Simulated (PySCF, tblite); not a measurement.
**FGeH₅O, a complex of two parts: NMR shifts, interaction energy, infrared bands, spin-spin couplings and core binding energies**

Wanted: the NMR shifts, interaction energy, infrared bands, spin-spin couplings and core binding energies for `[F][GeH3]` with `O`.

Programs: tblite 0.8.0 and PySCF 2.14.0. All values are calculated, for the isolated system unless a continuum is named. Atoms count from 0, parts from 1.

## 1. The system as given

8 atoms, charge 0, multiplicity 1; geometry: rigid parts in contact. Parts: 1 = atoms 0–4, `[F][GeH3]`, charge 0; 2 = atoms 5–7, `O`, charge 0.

## 2. Search for minima with GFN2-xTB

The job: settings as JSON, then the geometry in Å.

```
{"job": {"kind": "dock", "xc": "GFN2-xTB", "basis": "xTB"}, "charge": 0, "multiplicity": 1, "parts": [{"atoms": "0-4", "charge": 0, "multiplicity": 1}, {"atoms": "5-7", "charge": 0, "multiplicity": 1}]}
Ge    -0.042855    -0.116089    -0.063279
F      0.490073     1.333083     0.726975
H      0.276272    -1.187644     0.926342
H      0.777353    -0.152040    -1.310572
H     -1.500844     0.122690    -0.279466
O     -1.680504     0.507179     2.408166
H     -1.306799     1.388269     2.345045
H     -2.632116     0.595817     2.326782
```

Level: GFN2-xTB search for minima from random contacts, gas phase.

Run with:

```bash
> OMP_NUM_THREADS=1 python cluster_run.py task.json out
```

The driver reads the jobs from task.json and runs them one after another.

The log of the run:

```text
step      E/eV     max force
  0    -362.04733    0.514
  1    -362.05195    0.296
  2    -362.05720    0.204
  3    -362.06041    0.243
  4    -362.07074    0.430
  5    -362.07830    0.383
  6    -362.08384    0.179
  7    -362.08651    0.225
  8    -362.08911    0.238
  9    -362.09391    0.290
 10    -362.09958    0.301
 11    -362.10445    0.239
 12    -362.10756    0.167
 13    -362.10969    0.174
 14    -362.11133    0.169
 15    -362.11251    0.097
 16    -362.11375    0.099
 17    -362.11458    0.121
 18    -362.11695    0.183
 19    -362.12001    0.231
 20    -362.12408    0.232
 21    -362.12722    0.171
 22    -362.12849    0.091
 23    -362.12883    0.044
 24    -362.12902    0.040
 25    -362.12922    0.053
 26    -362.12951    0.068
 27    -362.12985    0.064
 28    -362.13010    0.051
 29    -362.13024    0.036
 30    -362.13033    0.031
 31    -362.13041    0.032
 32    -362.13049    0.031
 33    -362.13056    0.032
 34    -362.13063    0.034
 35    -362.13076    0.046
 36    -362.13101    0.060
 37    -362.13145    0.064
 38    -362.13190    0.054
 39    -362.13211    0.054
 40    -362.13221    0.027
 41    -362.13232    0.026
 42    -362.13241    0.021
 43    -362.13249    0.026
 44    -362.13255    0.032
 45    -362.13263    0.039
 46    -362.13268    0.029
 47    -362.13274    0.021
 48    -362.13278    0.020
 49    -362.13281    0.021
 50    -362.13288    0.031
 51    -362.13306    0.052
 52    -362.13341    0.082
 53    -362.13378    0.083
 54    -362.13396    0.103
 55    -362.13397    0.134
 56    -362.13424    0.063
 57    -362.13429    0.022
 58    -362.13431    0.021
 59    -362.13433    0.021
 60    -362.13438    0.020
 61    -362.13446    0.019
 62    -362.13459    0.024
 63    -362.13473    0.031
 64    -362.13484    0.036
 65    -362.13492    0.033
 66    -362.13500    0.039
 67    -362.13509    0.038
 68    -362.13517    0.033
 69    -362.13523    0.025
 70    -362.13523    0.044
 71    -362.13526    0.032
 72    -362.13528    0.016
 73    -362.13528    0.011

distinct minima (kcal/mol above the one taken): 0.00
binding energy -9.434 kcal/mol
```

Step by step:

| step | energy from step 0 (eV) | largest force (eV/Å) |
| --- | --- | --- |
| 0 | 0.0000 | 0.5141 |
| 3 | -0.0131 | 0.2428 |
| 6 | -0.0365 | 0.1789 |
| 9 | -0.0466 | 0.2902 |
| 12 | -0.0602 | 0.1669 |
| 15 | -0.0652 | 0.0972 |
| 18 | -0.0696 | 0.1830 |
| 21 | -0.0799 | 0.1707 |
| 24 | -0.0817 | 0.0398 |
| 27 | -0.0825 | 0.0640 |
| 30 | -0.0830 | 0.0313 |
| 33 | -0.0832 | 0.0314 |
| 36 | -0.0837 | 0.0594 |
| 39 | -0.0848 | 0.0539 |
| 42 | -0.0851 | 0.0210 |
| 45 | -0.0853 | 0.0392 |
| 48 | -0.0855 | 0.0200 |
| 51 | -0.0857 | 0.0517 |
| 54 | -0.0866 | 0.1024 |
| 57 | -0.0870 | 0.0211 |
| 60 | -0.0871 | 0.0194 |
| 63 | -0.0874 | 0.0304 |
| 66 | -0.0877 | 0.0391 |
| 69 | -0.0879 | 0.0252 |
| 72 | -0.0880 | 0.0154 |
| 73 | -0.0880 | 0.0107 |

Close pairs (by a distance rule), those that changed most:

| bond | before (Å) | after (Å) | change (Å) |
| --- | --- | --- | --- |
| Ge0–F1 | 1.735 | 1.755 | +0.021 |
| Ge0–H3 | 1.493 | 1.505 | +0.012 |
| Ge0–H2 | 1.493 | 1.486 | -0.007 |
| Ge0–H4 | 1.493 | 1.490 | -0.004 |
| O5–H6 | 0.959 | 0.960 | +0.001 |
| O5–H7 | 0.959 | 0.959 | -0.000 |

Contacts between the parts in the structure taken on (a selection, picked against the atoms' radii; other short pairs can be missing):

```csv
atoms,distance (Å),kind (by distance and angle),angle (°)
Ge0···O5,2.74,tetrel bond,173
```

## 3. Geometry optimisation at PBE0-D3(BJ)/def2-TZVPD

The job: settings as JSON, then the geometry in Å.

```
{"job": {"xc": "PBE0", "basis": "def2-TZVPD", "d3": "d3bj", "grid": 2, "kind": "geom", "shake": 0.01}, "charge": 0, "multiplicity": 1, "parts": [{"atoms": "0-4", "charge": 0, "multiplicity": 1}, {"atoms": "5-7", "charge": 0, "multiplicity": 1}]}
Ge    -0.118563    -0.097433    -0.003132
F      0.283540     1.510749     0.605318
H      0.158339    -1.020644     1.084840
H      0.847084    -0.190263    -1.169412
H     -1.554598     0.055888    -0.470139
O     -1.671950     0.380395     2.218702
H     -1.021794     0.986175     2.597782
H     -2.495400     0.837848     2.188135
```

The log of the run:

```text
step   0  E = -2254.73886097  max force = 0.030917
step   1  E = -2254.74422274  max force = 0.003306
step   2  E = -2254.74464892  max force = 0.002241
step   3  E = -2254.74504434  max force = 0.001609
step   4  E = -2254.74546623  max force = 0.001503
step   5  E = -2254.74578998  max force = 0.000647
step   6  E = -2254.74582987  max force = 0.000281
step   7  E = -2254.74586218  max force = 0.000512
step   8  E = -2254.74587318  max force = 0.000307
optimisation converged
```

Run time: 2.4 min. Hardware: 1 thread of Arm Neoverse N1, shared host; peak memory 0.72 GiB.

Step by step:

```csv
step,energy from step 0 (eV),largest force component (eV/Å)
0,0.0000,1.5898
1,-0.1459,0.1700
2,-0.1575,0.1152
3,-0.1683,0.0827
4,-0.1797,0.0773
5,-0.1885,0.0333
6,-0.1896,0.0144
7,-0.1905,0.0263
8,-0.1908,0.0158
```

Distances of close pairs at the start and the end, largest changes first:

```
  bond  before (Å)  after (Å)  change (Å)
Ge0–H2       1.454      1.529      +0.075
Ge0–H3       1.517      1.535      +0.018
 O5–H7       0.942      0.960      +0.017
Ge0–H4       1.518      1.530      +0.012
Ge0–F1       1.766      1.760      -0.006
 O5–H6       0.966      0.965      -0.001
```

The final coordinates are the input of the step that follows.

```csv
at the end point,value
point group (found at 0.08 Å tolerance),C1
"rotational constants (GHz, main isotopes)","12.080, 3.069, 2.543"
dipole moment (D),1.76
```

Contacts at the end point (a selection, picked against the atoms' radii; other short pairs can be missing):

```
   atoms  distance (Å)  kind (by distance and angle)  angle (°)
 H6···F1          2.00                 hydrogen bond        140
Ge0···O5          3.25                   tetrel bond        164
```

Against the parts relaxed at this level the binding energy is -4.59 kcal/mol, without counterpoise.

## 4. NMR shieldings: PBE0/pcSseg-2

The job: settings as JSON, then the geometry in Å.

```
{"job": {"kind": "nmr", "xc": "PBE0", "basis": "pcSseg-2"}, "charge": 0, "multiplicity": 1, "parts": [{"atoms": "0-4", "charge": 0, "multiplicity": 1}, {"atoms": "5-7", "charge": 0, "multiplicity": 1}]}
Ge    -0.001783    -0.130462    -0.146471
F      0.265785     1.326128     0.804064
H      0.250521    -1.307446     0.796256
H      1.034772    -0.037588    -1.274910
H     -1.440262    -0.043899    -0.661157
O     -1.775917     0.447716     2.519957
H     -1.110824     1.087667     2.238960
H     -2.598510     0.940085     2.563756
```

Level: GIAO PBE0/pcSseg-2 NMR shielding, non-relativistic, gas phase.

The log of the run:

```text
coarse grid: 30256 points
cycle   1  E = -2254.6120478758  dE = -7.457e-01  |g| = 1.332e+00  |ddm| = 1.749e+00
cycle   2  E = -2254.3564081576  dE =  2.556e-01  |g| = 1.876e+00  |ddm| = 1.100e+00
cycle   3  E = -2254.7762049820  dE = -4.198e-01  |g| = 2.047e-01  |ddm| = 7.605e-01
cycle   4  E = -2254.7813244882  dE = -5.120e-03  |g| = 9.824e-02  |ddm| = 1.025e-01
cycle   5  E = -2254.7823795755  dE = -1.055e-03  |g| = 1.307e-02  |ddm| = 3.423e-02
cycle   6  E = -2254.7824026366  dE = -2.306e-05  |g| = 5.384e-03  |ddm| = 6.472e-03
cycle   7  E = -2254.7824060186  dE = -3.382e-06  |g| = 5.958e-04  |ddm| = 2.071e-03
final grid: 62712 points
cycle   8  E = -2254.7822996444  dE = -2.474e-07  |g| = 7.003e-04  |ddm| = 1.236e-03
cycle   9  E = -2254.7822995601  dE =  8.431e-08  |g| = 9.999e-04  |ddm| = 6.816e-04
cycle  10  E = -2254.7822997236  dE = -1.635e-07  |g| = 3.633e-05  |ddm| = 4.019e-04
cycle  11  E = -2254.7822997238  dE = -1.573e-10  |g| = 9.053e-06  |ddm| = 1.492e-05
converged SCF energy = -2254.7822997238

GIAO shielding tensors (ppm)
atom      isotropic    diamagn.    paramagn.     s11        s22        s33       span
  0 Ge    1360.711    2754.388   -1393.677   1237.679   1252.881   1591.572    353.893
  1 F      438.705     469.995     -31.291    392.874    444.003    479.237     86.363
  2 H       25.718      28.143      -2.425     19.801     22.130     35.222     15.421
  3 H       25.855      27.972      -2.117     19.787     21.683     36.095     16.308
  4 H       25.775      28.550      -2.775     19.862     22.278     35.185     15.324
  5 O      324.324     384.236     -59.912    299.497    309.550    363.925     64.428
  6 H       29.097      31.062      -1.964     18.941     23.633     44.718     25.777
  7 H       30.976      30.169       0.806     23.529     24.658     44.740     21.211

== part 1 alone, relaxed ==
coarse grid: 20136 points
cycle   1  E = -2178.2937198308  dE = -7.443e-01  |g| = 1.171e+00  |ddm| = 1.489e+00
cycle   2  E = -2178.0935918071  dE =  2.001e-01  |g| = 1.685e+00  |ddm| = 8.598e-01
cycle   3  E = -2178.3861915945  dE = -2.926e-01  |g| = 2.389e-01  |ddm| = 6.383e-01
cycle   4  E = -2178.3938335431  dE = -7.642e-03  |g| = 8.794e-02  |ddm| = 1.096e-01
cycle   5  E = -2178.3945106355  dE = -6.771e-04  |g| = 4.478e-03  |ddm| = 2.550e-02
cycle   6  E = -2178.3945118730  dE = -1.237e-06  |g| = 6.915e-04  |ddm| = 1.775e-03
final grid: 40760 points
cycle   7  E = -2178.3945665156  dE = -3.685e-08  |g| = 1.147e-03  |ddm| = 1.020e-03
cycle   8  E = -2178.3945661843  dE =  3.314e-07  |g| = 1.910e-03  |ddm| = 1.116e-03
cycle   9  E = -2178.3945667099  dE = -5.256e-07  |g| = 5.904e-05  |ddm| = 6.852e-04
cycle  10  E = -2178.3945667102  dE = -2.801e-10  |g| = 1.438e-05  |ddm| = 2.328e-05
converged SCF energy = -2178.3945667102

GIAO shielding tensors (ppm)
atom      isotropic    diamagn.    paramagn.     s11        s22        s33       span
  0 Ge    1369.997    2753.383   -1383.386   1248.675   1248.686   1612.630    363.955
  1 F      450.048     468.752     -18.704    402.618    473.761    473.766     71.148
  2 H       25.854      27.564      -1.710     19.971     21.817     35.773     15.802
  3 H       25.854      27.573      -1.720     19.971     21.817     35.773     15.802
  4 H       25.854      27.555      -1.702     19.971     21.817     35.773     15.802

== part 2 alone, relaxed ==
coarse grid: 2328 points
cycle   1  E = -76.3078514241  dE = -6.654e-03  |g| = 6.604e-01  |ddm| = 9.317e-01
cycle   2  E = -76.2135549178  dE =  9.430e-02  |g| = 9.830e-01  |ddm| = 6.976e-01
cycle   3  E = -76.3855041383  dE = -1.719e-01  |g| = 2.975e-02  |ddm| = 4.269e-01
cycle   4  E = -76.3856545651  dE = -1.504e-04  |g| = 5.150e-03  |ddm| = 1.154e-02
cycle   5  E = -76.3856578865  dE = -3.321e-06  |g| = 6.270e-04  |ddm| = 2.280e-03
final grid: 21952 points
cycle   6  E = -76.3813738814  dE = -2.467e-05  |g| = 2.605e-03  |ddm| = 7.341e-03
cycle   7  E = -76.3813730272  dE =  8.542e-07  |g| = 3.317e-03  |ddm| = 2.157e-03
cycle   8  E = -76.3813748224  dE = -1.795e-06  |g| = 2.600e-04  |ddm| = 1.332e-03
cycle   9  E = -76.3813748333  dE = -1.086e-08  |g| = 1.845e-05  |ddm| = 8.998e-05
cycle  10  E = -76.3813748333  dE = -4.927e-11  |g| = 2.796e-06  |ddm| = 8.473e-06
converged SCF energy = -76.3813748333

GIAO shielding tensors (ppm)
atom      isotropic    diamagn.    paramagn.     s11        s22        s33       span
  0 O      329.136     382.993     -53.858    304.255    322.123    361.029     56.774
  1 H       30.887      30.811       0.076     23.562     25.008     44.090     20.528
  2 H       30.887      30.811       0.076     23.562     25.008     44.090     20.528
```

Wall time 41 s (1 thread of Arm Neoverse N1, shared host); peak memory 0.89 GiB.

No reference compound was run at this level, so shieldings alone are listed.

| atoms | environment | σ (ppm) |
| --- | --- | --- |
| H2 | hydrogen on a germanium bonded to F | 25.72 |
| H4 | hydrogen on a germanium bonded to F | 25.77 |
| H3 | hydrogen on a germanium bonded to F | 25.86 |
| H6 | hydrogen on an oxygen | 29.10 |
| H7 | hydrogen on an oxygen | 30.98 |
| Ge0 | germanium bonded to F, 3 H | 1361 |
| F1 | fluorine bonded to Ge | 438.7 |
| O5 | oxygen bonded to 2 H | 324.3 |

The run also stored atomic charges by several schemes (e):

| atoms | Mulliken | IAO | Hirshfeld | ESP fit |
| --- | --- | --- | --- | --- |
| Ge0 | 0.68 | 0.82 | 0.43 | 0.45 |
| F1 | -0.48 | -0.54 | -0.23 | -0.30 |
| O5 | -0.43 | -0.74 | -0.32 | -0.73 |

Mayer bond orders: Ge0–F1 0.79.

Against the parts alone, each relaxed by itself:

```csv
atom,σ alone (ppm),σ in the cluster,shift on binding (ppm)
F1,450.05,438.70,+11.34
Ge0,1370.00,1360.71,+9.29
O5,329.14,324.32,+4.81
H3,25.85,25.86,-0.00
H6,30.89,29.10,+1.79
H2,25.85,25.72,+0.14
H7,30.89,30.98,-0.09
H4,25.85,25.77,+0.08
```

(Continued in part 2 of 4.)
